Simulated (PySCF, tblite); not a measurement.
**C6H8BrFSi: geometry, infrared bands and NMR shifts**

What infrared bands and NMR shifts should C6H8BrFSi (`C#C[C@@]1([C@@H](F)Br)[SiH2][C@H]1C`) show?

Programs: tblite 0.8.0 and PySCF 2.14.0, with density-fitted response routines of our own. Each step states its level of theory. These are calculated values for one molecule in the gas phase, unless marked as measured. Atoms count from 0, in the outputs and in this text.

## 1. Starting geometry

17 atoms, charge 0, multiplicity 1; geometry from: force field or distance geometry start.

Bonds of the start (Å): C0–C1 1.23, C1–C2 1.44, C2–C3 1.51, C3–F4 1.35, C3–Br5 1.95, C2–Si6 1.86, Si6–C7 1.86, C7–C8 1.49, C7–C2 1.49, C0–H9 1.07, C3–H10 1.11, Si6–H11 1.49, Si6–H12 1.45, C7–H13 1.13, C8–H14 1.11, C8–H15 1.14, C8–H16 1.10.

## 2. Relaxing the molecule with GFN2-xTB

The job: settings as JSON, then the geometry in Å.

```
{"job": {"kind": "relax", "xc": "GFN2-xTB", "basis": "xTB"}, "charge": 0, "multiplicity": 1}
C      2.089000    -0.982600     1.395600
C      1.325400    -0.425900     0.607700
C      0.450200     0.228000    -0.334800
C      0.856000     1.632300    -0.732000
F     -0.065200     2.098700    -1.602900
Br     0.743900     2.688600     0.901700
Si    -0.317300    -0.924500    -1.583700
C     -1.019200     0.053600    -0.170200
C     -1.516600    -0.582000     1.078500
H      2.744300    -1.478700     2.088300
H      1.894800     1.661600    -1.131300
H     -0.095200    -2.381000    -1.334800
H     -0.429300    -0.446000    -2.950000
H     -1.642000     0.915900    -0.546700
H     -0.843900    -0.288000     1.908700
H     -2.502200    -0.086700     1.353100
H     -1.679800    -1.671400     1.042900
```

On the command line:

```sh
OMP_NUM_THREADS=1 python probes_run.py task.json out
```

This one command runs all jobs of the session in turn.

Log:

```text
step      E/eV     max force
  0    -743.86887    2.511
  1    -744.01918    5.994
  2    -744.11659    2.955
  3    -744.22987    0.880
  4    -744.26336    0.428
  5    -744.29560    0.662
  6    -744.30502    0.313
  7    -744.31342    0.242
  8    -744.32144    0.360
  9    -744.32874    0.344
 10    -744.33376    0.208
 11    -744.33810    0.198
 12    -744.34261    0.264
 13    -744.34701    0.258
 14    -744.35054    0.140
 15    -744.35370    0.174
 16    -744.35761    0.285
 17    -744.36228    0.366
 18    -744.36619    0.272
 19    -744.36885    0.132
 20    -744.37140    0.185
 21    -744.37496    0.320
 22    -744.37981    0.365
 23    -744.38482    0.260
 24    -744.38901    0.153
 25    -744.39270    0.211
 26    -744.39678    0.317
 27    -744.40142    0.321
 28    -744.40505    0.186
 29    -744.40742    0.106
 30    -744.40950    0.139
 31    -744.41178    0.173
 32    -744.41440    0.133
 33    -744.41692    0.122
 34    -744.41902    0.111
 35    -744.42113    0.140
 36    -744.42382    0.153
 37    -744.42657    0.190
 38    -744.42991    0.163
 39    -744.43291    0.132
 40    -744.43611    0.122
 41    -744.43859    0.142
 42    -744.44137    0.134
 43    -744.44296    0.108
 44    -744.44381    0.079
 45    -744.44438    0.068
 46    -744.44498    0.104
 47    -744.44574    0.097
 48    -744.44664    0.074
 49    -744.44749    0.061
 50    -744.44813    0.067
 51    -744.44907    0.075
 52    -744.44990    0.070
 53    -744.45059    0.060
 54    -744.45112    0.058
 55    -744.45175    0.061
 56    -744.45269    0.089
 57    -744.45391    0.093
 58    -744.45493    0.076
 59    -744.45553    0.050
 60    -744.45595    0.049
 61    -744.45638    0.057
 62    -744.45690    0.076
 63    -744.45745    0.077
 64    -744.45799    0.053
 65    -744.45842    0.041
 66    -744.45867    0.036
 67    -744.45902    0.042
 68    -744.45939    0.041
 69    -744.45976    0.032
 70    -744.46002    0.031
 71    -744.46017    0.028
 72    -744.46031    0.025
 73    -744.46050    0.026
 74    -744.46072    0.030
 75    -744.46087    0.029
 76    -744.46095    0.021
 77    -744.46102    0.017
 78    -744.46113    0.020
 79    -744.46125    0.026
 80    -744.46137    0.025
 81    -744.46144    0.018
 82    -744.46147    0.012
 83    -744.46150    0.011
 84    -744.46152    0.009
```

Relaxation path: (not every step is listed)

```
step  energy from step 0 (eV)  largest force (eV/Å)
   0                   0.0000                2.5110
   1                  -0.1503                5.9937
   2                  -0.2477                2.9549
   3                  -0.3610                0.8798
   4                  -0.3945                0.4279
   5                  -0.4267                0.6615
   6                  -0.4361                0.3125
   7                  -0.4445                0.2417
   8                  -0.4526                0.3601
  15                  -0.4848                0.1738
  22                  -0.5109                0.3651
  29                  -0.5385                0.1064
  36                  -0.5549                0.1534
  43                  -0.5741                0.1079
  50                  -0.5793                0.0667
  57                  -0.5850                0.0929
  64                  -0.5891                0.0531
  71                  -0.5913                0.0285
  78                  -0.5923                0.0198
  79                  -0.5924                0.0259
  80                  -0.5925                0.0253
  81                  -0.5926                0.0177
  82                  -0.5926                0.0122
  83                  -0.5926                0.0110
  84                  -0.5926                0.0088
```

Close pairs (by a distance rule), those that changed most:

```
   bond  before (Å)  after (Å)  change (Å)
 C2–Si6       1.865      1.931      +0.067
 C3–Br5       1.949      2.009      +0.060
  C2–C7       1.489      1.547      +0.058
 C8–H15       1.137      1.088      -0.049
Si6–H11       1.494      1.450      -0.044
 C7–H13       1.128      1.088      -0.041
  C0–C1       1.230      1.200      -0.031
  C2–C3       1.515      1.486      -0.029
```

The final coordinates are the input of the step that follows.

## 3. Vibrational analysis with GFN2-xTB

The job: settings as JSON, then the geometry in Å.

```
{"job": {"kind": "ir", "xc": "GFN2-xTB", "basis": "xTB"}, "charge": 0, "multiplicity": 1}
C      2.048169    -0.993469     1.385922
C      1.319755    -0.455266     0.599304
C      0.463458     0.188227    -0.336795
C      0.962500     1.527470    -0.742651
F      0.328570     1.996942    -1.848558
Br     0.654370     2.905050     0.686874
Si    -0.497424    -0.861011    -1.643106
C     -1.063177     0.076881    -0.112114
C     -1.527012    -0.607782     1.151824
H      2.679624    -1.464318     2.077915
H      2.040491     1.556262    -0.931421
H     -0.261252    -2.284340    -1.497328
H     -0.659795    -0.273955    -2.955005
H     -1.565778     1.029251    -0.264200
H     -1.307575     0.015000     2.018774
H     -2.600440    -0.781426     1.115472
H     -1.021482    -1.561488     1.285184
```

Log:

```text
mode    cm-1     km/mol
  1      45.5      0.63
  2      82.4      0.13
  3     101.4      0.45
  4     126.3      0.42
  5     154.8      6.39
  6     188.9      0.52
  7     221.2      1.45
  8     251.9      3.67
  9     270.7      8.66
 10     303.4      4.72
 11     369.9      9.13
 12     411.3      0.46
 13     453.6      9.75
 14     500.9     44.05
 15     522.7     17.77
 16     527.0    120.39
 17     562.5     10.87
 18     611.7     43.42
 19     664.6     18.50
 20     678.2     51.38
 21     710.4     72.04
 22     732.8     79.91
 23     786.0     41.99
 24     963.9      4.17
 25    1012.2     64.29
 26    1024.8     58.46
 27    1097.9     35.61
 28    1104.5    115.06
 29    1161.2     65.13
 30    1178.0     48.01
 31    1217.7     20.82
 32    1293.4     39.89
 33    1309.0      6.35
 34    1413.9      6.20
 35    1488.2      1.54
 36    1495.7      3.29
 37    2265.2     20.89
 38    2386.8    206.92
 39    2422.2    269.32
 40    2934.5     18.14
 41    2997.2     21.09
 42    3009.5     26.40
 43    3029.7     27.98
 44    3037.5     18.98
 45    3400.3      8.56
```

Which atoms move in the most intense modes:

```
cm⁻¹  km/mol                                atoms
 527   120.4                   H11 43 %, H12 40 %
 710    72.0          H11 35 %, H12 31 %, C7 17 %
 733    79.9                    C2 43 %, Si6 22 %
1012    64.3           C3 29 %, F4 19 %, H13 12 %
1104   115.1  C7 25 %, C2 16 %, H14 14 %, C8 14 %
1161    65.1                             H10 67 %
2387   206.9                             H11 94 %
2422   269.3                             H12 93 %
```

## 4. Nuclear shieldings: PBE0/pcSseg-1

Settings changed since step 3:

```diff
@@ -1,2 +1,2 @@
-{"job": {"kind": "ir", "xc": "GFN2-xTB", "basis": "xTB"}, "charge": 0, "multiplicity": 1}
+{"job": {"kind": "nmr", "xc": "PBE0", "basis": "pcSseg-1"}, "charge": 0, "multiplicity": 1}
 C      2.048169    -0.993469     1.385922
```

Level: GIAO PBE0/pcSseg-1 NMR shielding, non-relativistic, gas phase.

Log:

```text
coarse grid: 69904 points
cycle   1  E = -3195.6122442244  dE =  1.340e-02  |g| = 9.148e-01  |ddm| = 4.138e+00
cycle   2  E = -3195.5443153727  dE =  6.793e-02  |g| = 9.317e-01  |ddm| = 1.553e+00
cycle   3  E = -3195.6986849846  dE = -1.544e-01  |g| = 2.590e-01  |ddm| = 1.118e+00
cycle   4  E = -3195.7095995623  dE = -1.091e-02  |g| = 9.878e-02  |ddm| = 2.943e-01
cycle   5  E = -3195.7115318738  dE = -1.932e-03  |g| = 3.891e-02  |ddm| = 1.208e-01
cycle   6  E = -3195.7118758217  dE = -3.439e-04  |g| = 7.097e-03  |ddm| = 3.557e-02
cycle   7  E = -3195.7118890880  dE = -1.327e-05  |g| = 1.514e-03  |ddm| = 1.038e-02
cycle   8  E = -3195.7118896080  dE = -5.200e-07  |g| = 5.413e-04  |ddm| = 2.509e-03
final grid: 146832 points
cycle   9  E = -3195.7119612595  dE = -3.965e-10  |g| = 7.495e-04  |ddm| = 4.086e-03
cycle  10  E = -3195.7119610856  dE =  1.739e-07  |g| = 1.111e-03  |ddm| = 2.340e-03
cycle  11  E = -3195.7119613993  dE = -3.137e-07  |g| = 8.975e-05  |ddm| = 1.369e-03
cycle  12  E = -3195.7119614007  dE = -1.440e-09  |g| = 2.338e-05  |ddm| = 9.801e-05
cycle  13  E = -3195.7119614008  dE = -1.132e-10  |g| = 8.770e-06  |ddm| = 2.737e-05
converged SCF energy = -3195.7119614008

GIAO shielding tensors (ppm)
atom      isotropic    diamagn.    paramagn.     s11        s22        s33       span
  0 C      107.087     259.786    -152.699     26.539     47.562    247.161    220.621
  1 C      101.598     251.882    -150.284     -1.059     13.017    292.837    293.896
  2 C      155.704     254.911     -99.208    125.581    143.259    198.271     72.690
  3 C       65.040     236.697    -171.657     26.705     75.860     92.555     65.850
  4 F      305.015     473.369    -168.354    201.766    305.520    407.758    205.992
  5 Br    1923.624    3122.780   -1199.156   1188.417   1615.901   2966.555   1778.138
  6 Si     448.268     880.877    -432.609    371.132    381.292    592.380    221.248
  7 C      165.476     251.468     -85.992    146.395    169.209    180.825     34.430
  8 C      169.888     243.815     -73.927    159.464    165.545    184.655     25.190
  9 H       29.994      34.640      -4.646     24.514     24.568     40.900     16.386
 10 H       24.367      27.507      -3.140     21.191     23.477     28.434      7.243
 11 H       28.655      29.802      -1.148     23.457     26.717     35.789     12.332
 12 H       28.292      29.886      -1.594     22.470     27.255     35.151     12.681
 13 H       29.722      30.836      -1.114     24.718     29.033     35.415     10.697
 14 H       29.785      28.512       1.273     24.316     28.751     36.288     11.972
 15 H       30.018      27.379       2.639     24.839     26.971     38.243     13.404
 16 H       30.443      29.353       1.090     25.856     29.008     36.464     10.608
```

It took 96 s on 1 thread of Arm Neoverse N1, shared host; peak memory 1.1 GiB.

The references, computed at this level on geometries of the same kind, shield at (ppm): ¹H TMS 31.72, ¹³C TMS 186.9, ²⁹Si TMS 349.2, ¹⁹F CFCl3 170.9, ⁷⁹Br HBr 2622. Their shielding less the atom's gives the shift. The references are single molecules in the gas phase, so shifts against H2O, NH3, PH3, H3PO4 or CFCl3 are not on the usual liquid scales and can be off by tens of ppm. Atoms listed in one row are averaged.

```
        atoms                                                environment  σ (ppm)  δ (ppm)  δ scaled to CDCl3
           C3                                  sp3 CH bonded to Br and F     65.0    121.9              102.2
           C1                                              alkyne carbon    101.6     85.3               81.4
           C0                                     terminal alkyne carbon    107.1     79.8               76.0
           C2                                 three-membered-ring carbon    155.7     31.2               28.6
           C7                                 three-membered-ring carbon    165.5     21.4               19.0
           C8                                              methyl carbon    169.9     17.0               14.7
          H10                   hydrogen on an sp3 CH bonded to Br and F    24.37     7.35               7.03
          H12  hydrogen on a silicon bonded to 2 C, in a 3-membered ring    28.29     3.43                  –
          H11  hydrogen on a silicon bonded to 2 C, in a 3-membered ring    28.65     3.06                  –
          H13                   hydrogen on a three-membered-ring carbon    29.72     2.00               1.99
           H9                       hydrogen on a terminal alkyne carbon    29.99     1.72               1.73
H14, H15, H16                                hydrogen on a methyl carbon    30.08     1.64               1.65
           F4                                  fluorine on an sp3 carbon    305.0   -134.1                  –
          Br5                                        bromine bonded to C     1924      698                  –
          Si6           silicon bonded to 2 C, 2 H, in a 3-membered ring    448.3    -99.1                  –
```

The scaled column applies a straight-line fit of computed shieldings to shifts measured in CDCl3, with any fitted terms for Cl, Br or S neighbours, and one for carbons that bear F (root-mean-square error 0.16 ppm for H, 1.9 ppm for C).

Charges from the same density, by scheme (e):

```
atoms  Mulliken    IAO  Hirshfeld  ESP fit
   C0     -0.42  -0.25      -0.11    -0.30
   C1      0.51  -0.03      -0.04    -0.23
   C2     -0.62  -0.23      -0.08     0.27
   C3      0.31   0.17       0.09    -0.40
   F4     -0.28  -0.29      -0.08    -0.09
  Br5     -0.16  -0.11      -0.08    -0.06
  Si6      0.61   0.66       0.33     0.23
   C7     -0.42  -0.33      -0.10    -0.16
   C8     -0.17  -0.41      -0.12    -0.40
```

Mayer bond orders: C0–C1 2.38, C1–C2 0.96, C2–C3 1.04, C3–F4 0.91, C3–Br5 0.99, C2–Si6 0.76, Si6–C7 0.92, C7–C8 1.06, C7–C2 0.82.

Ring of atoms C2, Si6, C7: NICS(0) -29.1, NICS(1) -8.0, NICS(1)zz -16.7 ppm (means of both faces).

In rings of three or four atoms NICS is ruled by the nearby σ bonds, so it says little on aromaticity.

## 5. Results

| quantity | value |
| --- | --- |
| strongest single infrared mode (GFN2-xTB) | 2422 cm⁻¹, 269 km/mol |
| zero-point energy (GFN2-xTB) | 72.2 kcal/mol |
| ¹³C shifts against TMS (PBE0/pcSseg-1) | 121.9, 85.3, 79.8, 31.2, 21.4, 17.0 ppm |
| ¹H shifts against TMS (PBE0/pcSseg-1, means over atoms taken as alike) | 7.35, 3.43, 3.06, 2.00, 1.72, 1.64 ppm |
| ¹⁹F shifts against CFCl3 (PBE0/pcSseg-1) | -134.1 ppm |
| ⁷⁹Br shifts against HBr (PBE0/pcSseg-1) | 698 ppm |
| ²⁹Si shifts against TMS (PBE0/pcSseg-1) | -99.1 ppm |

**Reading.** Over 84 steps the energy fell by 0.593 eV; of the close pairs, C2–Si6 changed most, 1.865 to 1.931 Å. All 45 modes are real, so the xTB geometry is a minimum. The strongest single mode, at 2422 cm⁻¹, moves mainly H12. GFN2-xTB is a fitted tight-binding method: band positions and strengths are rough. Its intensities can rank the bands wrongly. C3 stands next to heavy halogen, whose spin-orbit shielding this run leaves out, so the computed shift lies too far downfield, most of all for carbon beside Br or I. The most deshielded carbon is C3 (sp3 CH bonded to Br and F), at 121.9 ppm: deshielded by the electronegative neighbour. The most deshielded hydrogen is H10 (hydrogen on an sp3 CH bonded to Br and F), at 7.35 ppm: its carbon carries Br and F, an electronegative neighbour. At PBE0/pcSseg-1: The widest tensor belongs to Br5: span 1778 ppm, with a paramagnetic part of -1199 ppm. Spin-orbit coupling is left out, which matters for shieldings and couplings at and beside the heavy atoms.
